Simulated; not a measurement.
# C₄H₆Si: geometry optimisation

Computed with an electronic-structure code. Level: RKS PBE0-D4/def2-SVP.

## Step 1: Where the work starts

11 atoms, charge 0, spin multiplicity 1.

Atoms are counted from 1 here; the program's logs count them from 0.

Bond lengths: C1–C2 1.348 Å, C1–H6 1.105 Å, C1–H7 1.101 Å, C2–C3 1.479 Å, C2–Si5 1.909 Å, C3–C4 1.372 Å, C3–H8 1.109 Å, C4–Si5 1.885 Å, C4–H9 1.099 Å, Si5–H10 1.507 Å, Si5–H11 1.507 Å. Angles: C2–C1–H6 121.3°, C2–C1–H7 121.9°, H6–C1–H7 116.8°, C1–C2–C3 130.5°, C1–C2–Si5 142.4°, C3–C2–Si5 87.1°, C2–C3–C4 107.2°, C2–C3–H8 125.2°, C4–C3–H8 127.6°, C3–C4–Si5 91.2°, C3–C4–H9 127.1°, Si5–C4–H9 141.7°, C2–Si5–C4 74.4°, C2–Si5–H10 117.8°, C2–Si5–H11 117.8°, C4–Si5–H10 118.0°, C4–Si5–H11 118.0°, H10–Si5–H11 108.0°.

As a file:

```xyz
11
charge 0, multiplicity 1
C     1.8012    0.2304    0.7771
C     0.5682    0.0680    0.2564
C    -0.7136   -0.2721    0.9102
C    -1.6706   -0.3184   -0.0716
Si   -0.3957    0.1154   -1.3911
H     1.9877    0.1150    1.8598
H     2.6694    0.4832    0.1482
H    -0.8503   -0.4506    1.9962
H    -2.7390   -0.5437    0.0546
H    -0.0656   -0.9277   -2.4276
H    -0.5262    1.4435   -2.0915
```

## Step 2: Relaxation

The input, input.yaml:

```yaml
crystal:
  periodic: [false, false, false]
  atoms:
    - { symbol: C, position_ang: [1.801227, 0.230421, 0.777053] }
    - { symbol: C, position_ang: [0.568218, 0.068021, 0.256389] }
    - { symbol: C, position_ang: [-0.713649, -0.272132, 0.910225] }
    - { symbol: C, position_ang: [-1.670581, -0.31841, -0.071564] }
    - { symbol: Si, position_ang: [-0.395747, 0.115398, -1.391102] }
    - { symbol: H, position_ang: [1.987681, 0.114959, 1.85975] }
    - { symbol: H, position_ang: [2.669428, 0.483242, 0.148247] }
    - { symbol: H, position_ang: [-0.850261, -0.450619, 1.996205] }
    - { symbol: H, position_ang: [-2.738969, -0.543676, 0.054639] }
    - { symbol: H, position_ang: [-0.065608, -0.927701, -2.427557] }
    - { symbol: H, position_ang: [-0.526238, 1.443495, -2.091484] }
basis:
  gaussian: { orbitals: def2-SVP }
hamiltonian:
  xc: pbe0
  dispersion: d4
output:
  forces: true
relax:
  f_tol: 0.003
  max_steps: 120
```

Launch:

```sh
> dft run input.yaml --threads 1 --pin off --max-ram 2560MiB --backend cpu --events-out ev --progress --plain --runs-dir out
```

**Question.** How long does this run take on 1 thread of Intel Xeon Platinum 8175M at 2.50GHz (Skylake/Cascade Lake), shared host, and how much memory does it need?

About 50 s, with a peak of 0.24 GiB.
